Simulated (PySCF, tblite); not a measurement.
# C4H12AsB: geometry, infrared bands and NMR shifts

What infrared bands and NMR shifts should C4H12AsB (`B[AsH]C(C)(C)C`) show?

The runs use tblite 0.8.0 and PySCF 2.14.0, with density-fitted response routines of our own; the level of theory stands in each step. All values are computed, except where a source is named. Atoms are numbered from 0 throughout.

**1. The molecule as given**

18 atoms, charge 0, multiplicity 1; geometry from: force field or distance geometry start.

Bonds of the start (Å): B0–As1 2.03, As1–C2 1.93, C2–C3 1.54, C2–C4 1.51, C2–C5 1.52, B0–H6 1.19, B0–H7 1.18, As1–H8 1.54, C3–H9 1.09, C3–H10 1.12, C3–H11 1.09, C4–H12 1.10, C4–H13 1.11, C4–H14 1.11, C5–H15 1.11, C5–H16 1.11, C5–H17 1.11.

**2. Geometry optimisation with GFN2-xTB**

What the job is given:

```
{"job": {"kind": "relax", "xc": "GFN2-xTB", "basis": "xTB"}, "charge": 0, "multiplicity": 1}
B      2.543000     0.404400     1.371800
As     1.471400     0.646400    -0.340700
C     -0.350200     0.013700    -0.220500
C     -1.273000     1.210300    -0.517100
C     -0.752100    -0.567400     1.111700
C     -0.649700    -1.031600    -1.284700
H      3.424500     1.159000     1.625800
H      2.643600    -0.698400     1.791000
H      2.238000     0.241300    -1.617100
H     -1.947800     0.890200    -1.315500
H     -1.815700     1.501700     0.418900
H     -0.620300     2.051700    -0.764100
H     -0.018200    -0.391300     1.914600
H     -1.702900    -0.068000     1.402800
H     -1.019400    -1.639100     1.006900
H     -1.737800    -0.934200    -1.499600
H     -0.396300    -2.048900    -0.927900
H     -0.045900    -0.733700    -2.168000
```

Launch:

```bash
$ OMP_NUM_THREADS=1 python probes_run.py task.json out
```

The driver reads the jobs from task.json and runs them one after another.

The log of the run:

```text
step      E/eV     max force
  0    -494.57354    3.587
  1    -494.95580    2.649
  2    -495.49137    1.187
  3    -495.65267    1.258
  4    -495.75954    0.716
  5    -495.80342    0.587
  6    -495.84119    0.480
  7    -495.86987    0.691
  8    -495.91123    0.633
  9    -495.94754    0.466
 10    -495.97943    0.363
 11    -496.01152    0.569
 12    -496.04739    0.647
 13    -496.07775    0.525
 14    -496.10244    0.383
 15    -496.12268    0.316
 16    -496.14190    0.391
 17    -496.16167    0.327
 18    -496.17861    0.282
 19    -496.19383    0.281
 20    -496.21055    0.470
 21    -496.22688    0.445
 22    -496.24022    0.251
 23    -496.25166    0.268
 24    -496.26440    0.377
 25    -496.27953    0.480
 26    -496.29262    0.338
 27    -496.30174    0.316
 28    -496.30999    0.237
 29    -496.32155    0.375
 30    -496.33877    0.406
 31    -496.35791    0.399
 32    -496.38015    0.446
 33    -496.40526    0.505
 34    -496.43078    0.684
 35    -496.44150    0.908
 36    -496.48182    0.478
 37    -496.50294    0.252
 38    -496.52410    0.408
 39    -496.54447    0.482
 40    -496.56503    0.422
 41    -496.58147    0.343
 42    -496.58583    0.735
 43    -496.61265    0.362
 44    -496.62880    0.295
 45    -496.64756    0.236
 46    -496.65690    0.221
 47    -496.66348    0.182
 48    -496.66715    0.166
 49    -496.67118    0.166
 50    -496.67681    0.254
 51    -496.68495    0.222
 52    -496.68847    0.149
 53    -496.69057    0.102
 54    -496.69271    0.143
 55    -496.69543    0.175
 56    -496.69943    0.228
 57    -496.70342    0.233
 58    -496.70677    0.167
 59    -496.70972    0.127
 60    -496.71274    0.115
 61    -496.71523    0.108
 62    -496.71687    0.120
 63    -496.71804    0.100
 64    -496.71929    0.098
 65    -496.72089    0.108
 66    -496.72314    0.101
 67    -496.72434    0.066
 68    -496.72513    0.101
 69    -496.72605    0.080
 70    -496.72721    0.068
 71    -496.72833    0.069
 72    -496.72912    0.067
 73    -496.72968    0.055
 74    -496.73011    0.044
 75    -496.73038    0.031
 76    -496.73051    0.019
 77    -496.73058    0.020
 78    -496.73065    0.021
 79    -496.73074    0.021
 80    -496.73083    0.025
 81    -496.73093    0.020
 82    -496.73101    0.023
 83    -496.73108    0.019
 84    -496.73115    0.020
 85    -496.73121    0.023
 86    -496.73131    0.026
 87    -496.73142    0.023
 88    -496.73155    0.024
 89    -496.73166    0.022
 90    -496.73176    0.024
 91    -496.73189    0.030
 92    -496.73201    0.030
 93    -496.73212    0.027
 94    -496.73221    0.026
 95    -496.73230    0.026
 96    -496.73243    0.025
 97    -496.73259    0.024
 98    -496.73273    0.025
 99    -496.73283    0.027
100    -496.73292    0.026
101    -496.73308    0.028
102    -496.73339    0.038
103    -496.73406    0.055
104    -496.73526    0.079
105    -496.73684    0.114
106    -496.73900    0.099
107    -496.74074    0.125
108    -496.74136    0.106
109    -496.74361    0.102
110    -496.74580    0.194
111    -496.74860    0.177
112    -496.75173    0.149
113    -496.75660    0.187
114    -496.76120    0.172
115    -496.76779    0.140
116    -496.77311    0.228
117    -496.77627    0.277
118    -496.77984    0.403
119    -496.78626    0.153
120    -496.78911    0.117
121    -496.79469    0.107
122    -496.79614    0.095
123    -496.79835    0.086
124    -496.79931    0.056
125    -496.79994    0.059
126    -496.80069    0.061
127    -496.80168    0.067
128    -496.80292    0.069
129    -496.80409    0.065
130    -496.80502    0.065
131    -496.80578    0.080
132    -496.80666    0.073
133    -496.80779    0.065
134    -496.80907    0.071
135    -496.80970    0.062
136    -496.81040    0.068
137    -496.81098    0.067
138    -496.81158    0.065
139    -496.81205    0.061
140    -496.81247    0.051
141    -496.81287    0.036
142    -496.81329    0.030
143    -496.81348    0.021
144    -496.81357    0.015
145    -496.81361    0.013
146    -496.81365    0.013
147    -496.81369    0.015
148    -496.81374    0.014
149    -496.81377    0.013
150    -496.81381    0.015
151    -496.81388    0.017
152    -496.81395    0.017
153    -496.81401    0.016
154    -496.81406    0.018
155    -496.81409    0.014
156    -496.81412    0.011
157    -496.81415    0.011
158    -496.81418    0.011
159    -496.81419    0.008
```

Relaxation path: (not every step is listed)

```
step  energy from step 0 (eV)  largest force (eV/Å)
   0                   0.0000                3.5872
   1                  -0.3823                2.6486
   2                  -0.9178                1.1870
   3                  -1.0791                1.2585
   4                  -1.1860                0.7162
   5                  -1.2299                0.5868
   6                  -1.2677                0.4800
   7                  -1.2963                0.6912
   8                  -1.3377                0.6332
  22                  -1.6667                0.2511
  36                  -1.9083                0.4777
  50                  -2.1033                0.2541
  64                  -2.1458                0.0982
  78                  -2.1571                0.0213
  92                  -2.1585                0.0296
 106                  -2.1655                0.0991
 120                  -2.2156                0.1167
 134                  -2.2355                0.0714
 148                  -2.2402                0.0145
 154                  -2.2405                0.0177
 155                  -2.2406                0.0139
 156                  -2.2406                0.0110
 157                  -2.2406                0.0115
 158                  -2.2406                0.0107
 159                  -2.2407                0.0079
```

Distances of close pairs at the start and the end, largest changes first:

```
  bond  before (Å)  after (Å)  change (Å)
As1–C2       1.932      2.038      +0.106
B0–As1       2.035      1.967      -0.067
As1–H8       1.543      1.509      -0.034
C3–H10       1.121      1.091      -0.030
C4–H13       1.113      1.090      -0.022
C5–H15       1.113      1.091      -0.022
C5–H17       1.111      1.091      -0.020
C4–H14       1.109      1.090      -0.019
```

The end geometry stands in the next job.

**3. Harmonic vibrations with GFN2-xTB**

What the job is given:

```
{"job": {"kind": "ir", "xc": "GFN2-xTB", "basis": "xTB"}, "charge": 0, "multiplicity": 1}
B      2.549761    -0.364751     0.739689
As     1.339971     1.149426     0.401521
C     -0.408652     0.197983    -0.037125
C     -1.354891     1.209272    -0.678510
C     -1.007381    -0.318364     1.265622
C     -0.173482    -0.957867    -1.001985
H      3.653246    -0.360991     0.343997
H      2.247672    -1.231707     1.470964
H      1.737040     1.379483    -1.035606
H     -2.302155     0.738371    -0.943994
H     -1.556734     2.031991     0.008315
H     -0.910251     1.621385    -1.585832
H     -1.164764     0.504920     1.964696
H     -1.967497    -0.803100     1.086132
H     -0.342764    -1.045184     1.733024
H     -1.118556    -1.437554    -1.262709
H      0.481032    -1.707676    -0.557357
H      0.289645    -0.599320    -1.922500
```

The log of the run:

```text
mode    cm-1     km/mol
  1      72.1      0.28
  2     136.7      0.59
  3     214.1      0.24
  4     220.1      0.68
  5     244.0      0.21
  6     259.8      1.75
  7     269.9      6.95
  8     272.7      0.27
  9     284.6      2.12
 10     385.5      0.14
 11     389.7      0.74
 12     493.8     18.50
 13     522.7      4.54
 14     589.5      5.16
 15     707.4     64.09
 16     722.7      9.74
 17     800.7    104.93
 18     856.1      1.28
 19     961.1      0.01
 20     964.1      0.06
 21     967.6      0.01
 22    1029.1      0.87
 23    1031.0      4.70
 24    1168.8     81.99
 25    1182.8     32.94
 26    1228.8     14.45
 27    1235.2      4.58
 28    1400.8      7.24
 29    1401.9      7.74
 30    1422.3      0.80
 31    1481.2      0.20
 32    1483.3      1.19
 33    1486.7      0.15
 34    1498.2      4.66
 35    1501.2      4.11
 36    1502.2      4.58
 37    1854.3    726.78
 38    2598.6    136.14
 39    2627.3    148.09
 40    2976.7     16.79
 41    2980.7     29.56
 42    2982.0     19.01
 43    2985.7     30.02
 44    2990.5     45.76
 45    2992.2    123.90
 46    2996.9     28.44
 47    2998.9     43.08
 48    3003.9     40.91
```

Which atoms move in the most intense modes:

```
cm⁻¹  km/mol                                   atoms
 707    64.1      H8 35 %, H7 26 %, H6 17 %, B0 17 %
 801   104.9      H8 42 %, H7 23 %, B0 18 %, H6 15 %
1169    82.0               H7 44 %, H6 43 %, B0 11 %
1854   726.8                                 H8 99 %
2599   136.1                        H7 74 %, H6 22 %
2627   148.1               H6 71 %, H7 19 %, B0 11 %
2990    45.8  H13 21 %, H11 18 %, H14 17 %, H17 14 %
2992   123.9             H10 30 %, H13 25 %, H9 15 %
```

**4. NMR shieldings: PBE0/pcSseg-1**

Same as in step 3 but for these lines:

```diff
@@ -1,2 +1,2 @@
-{"job": {"kind": "ir", "xc": "GFN2-xTB", "basis": "xTB"}, "charge": 0, "multiplicity": 1}
+{"job": {"kind": "nmr", "xc": "PBE0", "basis": "pcSseg-1"}, "charge": 0, "multiplicity": 1}
 B      2.549761    -0.364751     0.739689
```

Method: GIAO PBE0/pcSseg-1 NMR shielding, non-relativistic, gas phase.

The log of the run:

```text
coarse grid: 62896 points
cycle   1  E = -2419.5222062608  dE = -5.416e-01  |g| = 7.631e-01  |ddm| = 3.611e+00
cycle   2  E = -2419.5147040787  dE =  7.502e-03  |g| = 6.360e-01  |ddm| = 7.801e-01
cycle   3  E = -2419.5713505579  dE = -5.665e-02  |g| = 1.354e-01  |ddm| = 5.501e-01
cycle   4  E = -2419.5753697984  dE = -4.019e-03  |g| = 4.923e-02  |ddm| = 1.803e-01
cycle   5  E = -2419.5759818391  dE = -6.120e-04  |g| = 8.241e-03  |ddm| = 4.602e-02
cycle   6  E = -2419.5759996434  dE = -1.780e-05  |g| = 1.738e-03  |ddm| = 1.207e-02
cycle   7  E = -2419.5760005365  dE = -8.931e-07  |g| = 8.785e-04  |ddm| = 3.297e-03
final grid: 133584 points
cycle   8  E = -2419.5760796778  dE =  3.435e-08  |g| = 1.194e-03  |ddm| = 4.077e-03
cycle   9  E = -2419.5760792885  dE =  3.893e-07  |g| = 1.666e-03  |ddm| = 3.071e-03
cycle  10  E = -2419.5760800702  dE = -7.817e-07  |g| = 1.352e-04  |ddm| = 1.847e-03
cycle  11  E = -2419.5760800746  dE = -4.329e-09  |g| = 1.379e-05  |ddm| = 1.165e-04
cycle  12  E = -2419.5760800746  dE = -4.320e-11  |g| = 7.764e-06  |ddm| = 2.677e-05
converged SCF energy = -2419.5760800746

GIAO shielding tensors (ppm)
atom      isotropic    diamagn.    paramagn.     s11        s22        s33       span
  0 B       -4.386     193.902    -198.288   -131.136    -23.539    141.518    272.654
  1 As    1359.889    2878.377   -1518.489   1066.110   1368.130   1645.425    579.314
  2 C      137.742     244.122    -106.380    121.280    127.894    164.053     42.773
  3 C      151.067     247.354     -96.287    129.359    140.320    183.523     54.164
  4 C      156.323     248.024     -91.701    138.960    145.634    184.376     45.416
  5 C      143.122     248.302    -105.180    114.340    137.242    177.785     63.445
  6 H       21.716      29.530      -7.814     10.445     26.610     28.094     17.650
  7 H       21.691      30.243      -8.552      8.780     26.783     29.509     20.728
  8 H       27.303      31.077      -3.774     20.395     25.242     36.272     15.878
  9 H       30.687      30.649       0.038     26.983     27.895     37.183     10.200
 10 H       30.033      30.688      -0.655     26.336     27.853     35.910      9.574
 11 H       30.255      31.025      -0.770     25.841     29.011     35.912     10.072
 12 H       29.911      31.066      -1.154     25.709     28.151     35.875     10.166
 13 H       30.465      31.037      -0.572     27.021     27.676     36.697      9.676
 14 H       29.366      31.510      -2.144     24.982     27.533     35.584     10.602
 15 H       30.632      31.470      -0.839     26.739     27.463     37.694     10.955
 16 H       30.369      32.252      -1.883     26.157     29.216     35.734      9.577
 17 H       30.063      31.990      -1.927     25.952     28.987     35.250      9.298
```

Run time: 31 s. Hardware: 1 thread of Arm Neoverse V1, shared host; peak memory 0.8 GiB.

The references, computed at this level on geometries of the same kind, shield at (ppm): 1H TMS 31.72, 13C TMS 186.9, 11B BF3·OEt2 100.1, 75As AsH3 1989. Their shielding less the atom's gives the shift. The references are single molecules in the gas phase. Shifts against hydride references such as AlH4− lie on their own scale. Atoms listed in one row are averaged.

```
                            atoms                                environment  σ (ppm)  δ (ppm)
                               C2  fully substituted sp3 carbon bonded to As    137.7     49.2
                       C3, C4, C5                              methyl carbon    150.2     36.8
                           H6, H7           hydrogen on a boron bonded to As    21.70    10.01
                               H8      hydrogen on an arsenic bonded to C, B    27.30     4.41
H9, H10, H11, H12, H13 and 4 more                hydrogen on a methyl carbon    30.20     1.52
                               B0                    boron bonded to As, 2 H     -4.4    104.5
                              As1                  arsenic bonded to C, B, H     1360      629
```

The run also stored atomic charges by several schemes (e):

```
     atoms  Mulliken    IAO  Hirshfeld  ESP fit
        B0      0.01  -0.21       0.07     0.36
       As1     -0.02   0.25       0.11    -0.32
        C2     -0.71  -0.07       0.00     0.61
C3, C4, C5     -0.14  -0.41      -0.12    -0.55
```

Mayer bond orders: B0–As1 1.17, As1–C2 0.94, C2–C3 1.00, C2–C4 0.99, C2–C5 0.99.

**5. What came out**

| quantity | value |
| --- | --- |
| strongest single infrared mode (GFN2-xTB) | 1854 cm⁻¹, 727 km/mol |
| zero-point energy (GFN2-xTB) | 92.0 kcal/mol |
| 13C shifts against TMS (PBE0/pcSseg-1, means over atoms taken as alike) | 49.2, 36.8 ppm |
| 1H shifts against TMS (PBE0/pcSseg-1, means over atoms taken as alike) | 10.01, 4.41, 1.52 ppm |
| 11B shifts against BF3·OEt2 (PBE0/pcSseg-1) | 104.5 ppm |
| 75As shifts against AsH3 (PBE0/pcSseg-1) | 629 ppm |

**Reading.** Over 159 steps the energy fell by 2.241 eV; of the close pairs, As1–C2 changed most, 1.932 to 2.038 Å. No mode is imaginary among the 48: a minimum at this level. The strongest single mode, at 1854 cm⁻¹, moves mainly H8. Unscaled tight-binding wavenumbers are off by several per cent, some by more. Its intensities can rank the bands wrongly. At PBE0/pcSseg-1: The widest tensor belongs to As1: span 579 ppm, with a paramagnetic part of -1518 ppm. Spin-orbit coupling is left out, which matters for shieldings and couplings at and beside the heavy atoms.
